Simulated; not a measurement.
# Ti2NO: further runs on a relaxed guess

The task, for Ti2NO: compute bands, density of states and charges, tighten the relaxation, compute its phonons and repeat the electronic structure at other levels of theory.

Program: an electronic-structure code. Level of theory: DFT PBE, scalar-relativistic, plane waves, PAW, unless a step names another level. These are calculated values, not measurements.

### Step 1. The structure to begin with

It takes space group P4/mmm (No. 123, tetragonal). The conventional cell has a = 3.014 Å, b = 3.014 Å, c = 4.262 Å, α = 90.00°, β = 90.00°, γ = 90.00°. Ti (site symmetry 4/mmm) has 2 O at 2.13 Å and 4 N at 2.13 Å as nearest neighbours. Ti (site symmetry 4/mmm) is surrounded by 2 N at 2.13 Å and 4 O at 2.13 Å. Around N (site symmetry 4/mmm) lie 6 Ti at 2.13 Å. Around O (site symmetry 4/mmm) lie 6 Ti at 2.13 Å.

As a file:

```cif
data_structure
_symmetry_space_group_name_H-M 'P4/mmm'
_symmetry_Int_Tables_number 123
_cell_length_a 3.0143
_cell_length_b 3.0143
_cell_length_c 4.2622
_cell_angle_alpha 90.000
_cell_angle_beta 90.000
_cell_angle_gamma 90.000
_cell_volume 38.73
loop_
_atom_site_label
_atom_site_type_symbol
_atom_site_symmetry_multiplicity
_atom_site_Wyckoff_symbol
_atom_site_fract_x
_atom_site_fract_y
_atom_site_fract_z
_atom_site_occupancy
Ti1 Ti 1 a 0.00000 0.00000 0.00000 1
Ti2 Ti 1 d 0.50000 0.50000 0.50000 1
N1 N 1 c 0.50000 0.50000 0.00000 1
O1 O 1 b 0.00000 0.00000 0.50000 1
```

The cell was relaxed beforehand at this level, from a generated guess; it needn't be the stable form of this composition. At a tolerance of 0.05 Å it has space group P4/mmm (No. 123); it has 9.68 Å³/atom, an uncorrected energy of -2.02 eV/atom over the elements.

### Step 2. Electronic structure at the relaxed geometry

File input.yaml:

```yaml
crystal:
  lattice:
    - [3.0143090632, 0.0, 0.0]
    - [0.0, 3.0143090632, 0.0]
    - [0.0, 0.0, 4.2622264826]
  atoms:
    - { symbol: Ti, position: [0.0, 0.0, 0.0] }
    - { symbol: Ti, position: [0.5, 0.5, 0.5] }
    - { symbol: "N", position: [0.5, 0.5, 0.0] }
    - { symbol: O, position: [0.0, 0.0, 0.5] }
basis:
  ecutwfc: 420
kpoints:
  mp_grid: { grid: [16, 16, 12] }
  band_path:
    path:
      - [[0.0, 0.0, 0.0], [0.0, 0.5, 0.0], [0.5, 0.5, 0.0], [0.0, 0.0, 0.0], [0.0, 0.0, 0.5], [0.0, 0.5, 0.5], [0.5, 0.5, 0.5], [0.0, 0.0, 0.5]]
      - [[0.0, 0.5, 0.0], [0.0, 0.5, 0.5]]
      - [[0.5, 0.5, 0.0], [0.5, 0.5, 0.5]]
    npoints: 14
hamiltonian:
  xc: pbe
scf:
  occupations: { method: gaussian, width: 0.1 }
  n_extra_bands: 10
output:
  forces: true
  stress: true
  eigenvalues: true
  populations: true
  dos: { projected: true, de: 0.02, nscf_kmesh: { grid: [20, 20, 15] } }
  bader: true
  write_density: true
  write_potential: true
  elf: true
  volumetric_format: npy
```

Launch:

```bash
$ dft run input.yaml --threads 1 --pin off --max-ram 2560MiB --backend cpu --events-out ev --progress --plain --runs-dir out
```

Output:

```text
Warning: RAYON_NUM_THREADS=1 ignored (pool sized by the plan → 1); use --threads N
scf.n_extra_bands = 10 over 18 filled bands (N_el = 35.0): the run solves 28 bands
Engine: dft, x86_64-unknown-linux-gnu
Pseudopotentials: kind: paw
Pseudopotential: Ti, paw, valence charge 12, recommended cutoff 420 eV (normal), Ti.paw
Pseudopotential: N, paw, valence charge 5, recommended cutoff 420 eV (normal), N.paw
Pseudopotential: O, paw, valence charge 6, recommended cutoff 420 eV (normal), O.paw
Functional definition: PBE
  parameter kappa = 0.804
  parameter beta = 0.06672455060314922
  exchange = pbe_x(kappa = kappa, mu = beta*pi^2/3)
  correlation = pbe_c(beta = beta)
Crystal: 4 atoms, lattice volume = 38.727 Å³
Basis set: ecut = 420 eV, 727 PW (Γ), exchange–correlation on 48×48×60 points (8 copies of the dense FFT grid, shifted against one another)
Bands: 28, of which v1, the nominal top of the filled ones, is band 18 counted from 1 (17 counted from 0)
Symmetry: 16 space group operations
Space group: P4/mmm (ITA 123), of the structure as read, at distance tolerance 3.4e-5 Å
k-points: 315 of 3072
Non-local potential: Ti, projectors of the file, l = 0: 3, l = 1: 2, l = 2: 3, l = 3: 1
Non-local potential: N, projectors of the file, l = 0: 2, l = 1: 2, l = 2: 1
Non-local potential: O, projectors of the file, l = 0: 2, l = 1: 2, l = 2: 1
PAW form: soft (Blöchl's): semilocal exchange-correlation on the pseudo side does not see the compensation charge
PAW one-centre angular grid: Ti, 590 points (default); XC on 64 Gauss nodes
PAW one-centre angular grid: N, 110 points (default); XC on 64 Gauss nodes
PAW one-centre angular grid: O, 110 points (default); XC on 64 Gauss nodes
Initial density: superposition of atomic densities (neutral atoms: chi_scale 0, normalization atom), corrected by the library's trained network
Initial wavefunctions: pseudopotential atomic-orbital guess
Functional: x = pbe(κ = 0.804, μ = 0.2195149727645171), c = pbe(β = 0.06672455060314922)
SCF iter   1: F=—  HF=-5956.399988 eV  |F-HF|=—  |Δ(HF+E_count)|=         —  Δρ=5.90e-3  dr2=1.27e-2  ethr=1.77e-3  ⟨swp⟩=4.8  Hψ=32867  notcnv=0
preconditioner: auto → Kerker (q_TF=auto, 2.683 Å⁻¹)  [metal: Δε(μ)=0.014 eV  Ē_g=11.263 eV  σ=0.100 eV  W_gap=0.08  n_scr=14 (ndim 8)  ℏωp=26.0 eV  f_vac=0.000  D(μ)=2.32/eV (n_scr^D=20)]
SCF iter   2: F=—  HF=-5956.397657 eV  |F-HF|=—  |Δ(HF+E_count)|=   2.33e-3  Δρ=2.98e-3  dr2=4.18e-3  ethr=3.62e-5  ⟨swp⟩=1.0  Hψ=11340  notcnv=0
SCF iter   3: F=—  HF=-5956.396870 eV  |F-HF|=—  |Δ(HF+E_count)|=   7.87e-4  Δρ=6.19e-4  dr2=3.07e-4  ethr=1.20e-5  ⟨swp⟩=2.1  Hψ=9274  notcnv=0
SCF iter   4: F=—  HF=-5956.396779 eV  |F-HF|=—  |Δ(HF+E_count)|=   9.06e-5  Δρ=1.32e-4  dr2=1.17e-5  ethr=8.78e-7  ⟨swp⟩=2.1  Hψ=9879  notcnv=0
SCF iter   5: F=—  HF=-5956.396618 eV  |F-HF|=—  |Δ(HF+E_count)|=   1.61e-4  Δρ=3.83e-5  dr2=6.05e-7  ethr=3.34e-8  ⟨swp⟩=2.0  Hψ=12828  notcnv=0
SCF iter   6: F=-5956.396618 eV  HF=-5956.396618 eV  |F-HF|=4.94e-9  |Δ(HF+E_count)|=   4.51e-8  Δρ=7.28e-6  dr2=1.30e-8  ethr=2.86e-10  ⟨swp⟩=10.2  Hψ=47790  notcnv=0
SCF 1 converged in 6 iterations: F = -5956.396618 eV  dr2 = 1.30e-8
NSCF: frozen V_eff on 129 k-points
NSCF: frozen V_eff on 528 k-points
SCF converged after 6 iterations
Free energy (F): -5956.396618 eV
Harris-Foulkes:  -5956.396618 eV  (|F-HF|=4.94e-9)
Internal energy: -5956.385033 eV  (E = F + TS)
E sigma→0 (E₀):  -5956.390826 eV
Entropy (-TS):   -0.011585 eV (-2.896 meV/atom)
Fermi energy:    17.289235 eV
--- Per-component energies (eV) ---
  E_band       = -191.633080
  E_kinetic    = 858.276526
  E_local      = -1704.638750  (includes V_loc(G=0)·N_el)
  E_nonlocal   = 108.587989
  E_hartree    = 681.044955
  E_xc         = -332.408565
  E_vxc        = -419.541483  (∫ρ·V_xc dr)
  E_paw        = -2380.628533  (= ΣΔE_a)
  E_vpaw       = -396.407160  (= ΣTr[D̂ρ^β])
  E_aug_tail   = 0.002828  (compensation charges beyond the density's cutoff)
  E_ewald      = -3186.621483
  E_smearing   = -0.011585  (= −TS)
  E_closure    = 0.000000  (closes the sum)
  Σ components = -5956.396618   (vs F -5956.396618, Δ=0.00e0)
--- Forces (eV/Å), atoms counted from 1 ---
  atom   1  Ti     0.00000000     0.00000000     0.00000000
  atom   2  Ti     0.00000000    -0.00000000    -0.00000000
  atom   3  N      0.00000000    -0.00000000    -0.00000000
  atom   4  O      0.00000000     0.00000000     0.00000000
  max |Σ_I F_I| component: 6.07e-29 eV/Å
--- Stress (GPa, compression-positive) ---
       -0.026009       0.000000       0.000000
        0.000000      -0.026009       0.000000
        0.000000       0.000000       0.006481
  P = ⅓ Tr σ = -0.0152 GPa (-0.152 kbar)
--- Band table (eV; the first three rows and the last of 315) ---
  k-point 0: bands = ["-40.7075", "-40.5631", "-17.2394", "-16.9399", "-16.9399", "-16.7178", "-16.6846", "-16.6846", "-4.6391", "0.8093", "9.8881", "11.3256", "11.3256", "13.7672", "13.9945", "14.5567", "14.5567", "16.4482", "16.4482", "16.4588", "17.6928", "17.6941", "18.7560", "18.9482", "19.4219", "19.4219", "21.2527", "27.2260"]
  k-point 1: bands = ["-40.7058", "-40.5649", "-17.2330", "-16.9373", "-16.9373", "-16.7291", "-16.6873", "-16.6873", "-4.6168", "0.8325", "9.8270", "11.3133", "11.3133", "13.4894", "14.0277", "14.4848", "14.4848", "16.4049", "16.5748", "16.5748", "17.7092", "17.9116", "18.7366", "19.0282", "19.4172", "19.4172", "21.3565", "26.7117"]
  k-point 2: bands = ["-40.7006", "-40.5700", "-17.2138", "-16.9298", "-16.9298", "-16.7615", "-16.6948", "-16.6948", "-4.5553", "0.8967", "9.6686", "11.2800", "11.2800", "12.8522", "14.1259", "14.3200", "14.3200", "16.2503", "16.8979", "16.8979", "17.7572", "18.3110", "18.6801", "19.2957", "19.3957", "19.3957", "21.6640", "26.2840"]
  k-point 314: bands = ["-40.6098", "-40.5368", "-17.1545", "-17.1545", "-16.9906", "-16.9906", "-16.9887", "-16.9095", "-3.9570", "1.9509", "9.6527", "9.7153", "9.7153", "11.6423", "11.6423", "11.7787", "17.2275", "17.2275", "17.9601", "17.9601", "19.0955", "19.3077", "19.5499", "20.2479", "20.3579", "20.9210", "27.5159", "27.5159"]
--- Löwdin populations: 4 sites ---
  site symbol       q [e]
     0     Ti     11.1894
     1     Ti     11.1859
     2      N      5.8209
     3      O      6.6652
  spilling = 0.003960 (of n_electrons = 35.000000)
--- Bader charges: 4 sites ---
  site symbol  charge [e]  shift [e]
     0     Ti      1.6757     0.0000
     1     Ti      1.6172     0.0001
     2      N     -1.8329     0.0001
     3      O     -1.4601     0.0002
  estimated error of the sums over rays = 6.3e-4 e
```

Wall time 76 s (1 thread of Intel Xeon Platinum 8375C at 2.90GHz (Ice Lake), shared host); peak memory 0.67 GiB.

By site:

| atom | Löwdin electrons | Bader charge (e) | Bader volume (Å³) |
| --- | --- | --- | --- |
| Ti1 | 11.19 | +1.68 | 8.3 |
| Ti2 | 11.19 | +1.62 | 8.6 |
| N3 | 5.82 | -1.83 | 11.6 |
| O4 | 6.67 | -1.46 | 10.2 |

bands.tsv at the labelled points (eV, zero at the Fermi level; the bands nearest the Fermi level):

| point | band 15 | band 16 | band 17 | band 18 | band 19 | band 20 | band 21 | band 22 |
| --- | --- | --- | --- | --- | --- | --- | --- | --- |
| Γ | -3.29 | -2.73 | -2.73 | -0.84 | -0.84 | -0.83 | 0.40 | 0.41 |
| X | -5.30 | -5.23 | 0.25 | 0.66 | 0.71 | 1.03 | 1.39 | 1.47 |
| M | -4.35 | -3.41 | -3.29 | -3.29 | 1.44 | 1.47 | 1.92 | 2.02 |
| Γ | -3.29 | -2.73 | -2.73 | -0.84 | -0.84 | -0.83 | 0.40 | 0.41 |
| Z | -3.42 | -3.42 | -2.33 | -2.09 | 0.84 | 0.98 | 1.13 | 1.13 |
| R | -6.11 | -5.57 | 1.10 | 1.29 | 1.32 | 1.42 | 1.57 | 1.85 |
| A | -5.65 | -5.51 | -0.06 | -0.06 | 0.67 | 0.67 | 1.81 | 2.02 |
| Z | -3.42 | -3.42 | -2.33 | -2.09 | 0.84 | 0.98 | 1.13 | 1.13 |
| X | -5.30 | -5.23 | 0.25 | 0.66 | 0.71 | 1.03 | 1.39 | 1.47 |
| R | -6.11 | -5.57 | 1.10 | 1.29 | 1.32 | 1.42 | 1.57 | 1.85 |
| M | -4.35 | -3.41 | -3.29 | -3.29 | 1.44 | 1.47 | 1.92 | 2.02 |
| A | -5.65 | -5.51 | -0.06 | -0.06 | 0.67 | 0.67 | 1.81 | 2.02 |

States per cell in windows of 1 eV, from dos.tsv and pdos.tsv (zero at the Fermi level):

```csv
from,to,total,Ti 3d,N 2p,O 2p
-8,-7,3.14,0.48,0.17,2.30
-7,-6,1.72,0.36,0.46,0.82
-6,-5,3.06,0.90,1.82,0.19
-5,-4,1.72,0.45,1.11,0.10
-4,-3,0.32,0.09,0.21,0.01
-3,-2,0.34,0.27,0.05,0.01
-2,-1,0.88,0.75,0.07,0.04
-1,0,1.76,1.52,0.11,0.09
0,1,2.93,2.62,0.14,0.12
1,2,6.54,5.85,0.28,0.22
2,3,3.64,2.92,0.22,0.18
3,4,2.48,1.72,0.27,0.22
4,5,1.38,0.83,0.28,0.08
```

The solved bands begin to run out at 5.7 eV, so nothing above is shown.

A further 22 or so states lie below the table's range.

Density in a lattice plane of the grid's cell (edges 3.01 and 4.26 Å, at 0.000 of the third edge), which holds Ti and O.

Ten even steps from ' ' (0.12 e/Å³) to '@' (10.16 e/Å³):
```
@@%%**--..              ..--**%%
**++==..                  ..==++
::::..                      ..::
                                
                                
                                
....                          ..
==--::..                  ..::--
**++--..                  ..--++
##**==::                  ::==**
**++--..                  ..--++
==--::..                  ..::--
....                          ..
                                
                                
                                
::::..                      ..::
**++==..                  ..==++
@@%%**--..              ..--**%%
@@@@##--..              ..--##@@
```
Columns run along the first of these edges and rows up along the second, over one cell in 16 and 20 even steps from the bottom left corner. Atoms in the plane (fractional): Ti at (0.00, 0.00), O at (0.00, 0.50).

ELF in the same plane.

Ten even steps from '0' (0.00) to '9' (0.81):
```
1368511121115863
5687311121113786
6654211121112456
2221111121111122
2211111111111112
6654321111123456
9998532111235899
9999852111258999
5799963111369997
2489963111369984
5799963111369997
9999852111258999
9998532111235899
6654321111123456
2211111111111112
2221111121111122
6654211121112456
5687311121113786
1368511121115863
0057511111115750
```
Columns run along the first of these edges and rows up along the second, over one cell in 16 and 20 even steps from the bottom left corner. Atoms in the plane (fractional): Ti at (0.00, 0.00), O at (0.00, 0.50).

Both are smooth fields of the valence electrons: close to the nuclei they are not physical.

The highest ELF values outside the cores: 0.82 in the shell around O, 0.6 Å from O; 0.81 in the shell around N, 0.7 Å from N.

[end of part 1 of 2]
